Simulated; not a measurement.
# Ta2CoO6: the cost of one run

Computed with an electronic-structure code (DFT PBE+U (U_eff = 3.3 eV on Co 3d), scalar-relativistic, plane waves, PAW, unless a step's input says otherwise).

1 further run of the same task is left out (set aside as unsound or not needed).

**1. Starting point**

The structure is tetragonal, space group P4_2/mnm (No. 136). Conventional cell: a = 4.744 Å, b = 4.744 Å, c = 9.140 Å, α = 90.00°, β = 90.00°, γ = 90.00°. Around Ta (site symmetry 2mm) lie 6 O at 1.97 to 2.00 Å. Co (site symmetry mmm) is surrounded by 6 O at 2.08 to 2.11 Å. O (site symmetry m2m) has 2 Ta at 2.00 Å and 1 Co at 2.08 Å as nearest neighbours. O (site symmetry m) is surrounded by 2 Ta at 1.97 to 1.98 Å and 1 Co at 2.11 Å.

As a file:

```xyz
18
Lattice="4.7439 0.0000 0.0000 0.0000 4.7439 0.0000 0.0000 0.0000 9.1397" Properties=species:S:1:pos:R:3 pbc="T T T"
Ta    0.0000    0.0000    3.0262
Ta    2.3719    2.3719    7.5960
Ta    2.3719    2.3719    1.5436
Ta    0.0000    0.0000    6.1135
Co    0.0000    0.0000    0.0000
Co    2.3719    2.3719    4.5698
O     1.4701    1.4701    0.0000
O     0.9018    3.8420    4.5698
O     3.2738    3.2738    0.0000
O     3.8420    0.9018    4.5698
O     1.4013    1.4013    2.9616
O     0.9706    3.7732    7.5314
O     3.3426    3.3426    2.9616
O     3.7732    0.9706    7.5314
O     3.7732    0.9706    1.6082
O     3.3426    3.3426    6.1780
O     0.9706    3.7732    1.6082
O     1.4013    1.4013    6.1780
```

At PBE+U (U_eff = 3.3 eV on Co 3d), an earlier run found 6.37 GPa for this cell of 11.427 Å³/atom (6×6×4 mesh). The cell is compressed at this level.

**2. Coarse mesh, to find the state of the open shells**

Input file input.yaml:

```yaml
crystal:
  lattice:
    - [4.7438599195, 0.0, 0.0]
    - [0.0, 4.7438599195, 0.0]
    - [0.0, 0.0, 9.1396637021]
  atoms:
    - { symbol: Ta, position: [0.0, 0.0, 0.3311043377] }
    - { symbol: Ta, position: [0.5, 0.5, 0.8311043377] }
    - { symbol: Ta, position: [0.5, 0.5, 0.1688956623] }
    - { symbol: Ta, position: [0.0, 0.0, 0.6688956623] }
    - { symbol: Co, position: [0.0, 0.0, 0.0], spin: 3.0 }
    - { symbol: Co, position: [0.5, 0.5, 0.5], spin: -3.0 }
    - { symbol: O, position: [0.3098954771, 0.3098954771, 0.0] }
    - { symbol: O, position: [0.1901045229, 0.8098954771, 0.5] }
    - { symbol: O, position: [0.6901045229, 0.6901045229, 0.0] }
    - { symbol: O, position: [0.8098954771, 0.1901045229, 0.5] }
    - { symbol: O, position: [0.2953917033, 0.2953917033, 0.3240398946] }
    - { symbol: O, position: [0.2046082967, 0.7953917033, 0.8240398946] }
    - { symbol: O, position: [0.7046082967, 0.7046082967, 0.3240398946] }
    - { symbol: O, position: [0.7953917033, 0.2046082967, 0.8240398946] }
    - { symbol: O, position: [0.7953917033, 0.2046082967, 0.1759601054] }
    - { symbol: O, position: [0.7046082967, 0.7046082967, 0.6759601054] }
    - { symbol: O, position: [0.2046082967, 0.7953917033, 0.1759601054] }
    - { symbol: O, position: [0.2953917033, 0.2953917033, 0.6759601054] }
basis:
  ecutwfc: 420
  ecutrho_ratio: 4
kpoints:
  mp_grid: { grid: [3, 3, 2] }
hamiltonian:
  xc: pbe
  hubbard: { sites: [{ species: Co, l: d, u_eff: 3.3 }] }
scf:
  occupations: { method: gaussian, width: 0.05 }
output:
  forces: true
  stress: true
  eigenvalues: true
  populations: true
  hubbard: { sites: [{ species: Co, l: d }] }
magnetization:
  spin_polarized: true
```

The run is started by

```sh
dft run input.yaml --threads 8 --pin off --max-ram 22528MiB --backend cpu --events-out ev --progress --plain --runs-dir out
```

What time and memory should one allow on 8 threads of AMD EPYC 9R45 (Zen 5), shared host?

About 7.1 s, with a peak of 2 GiB.
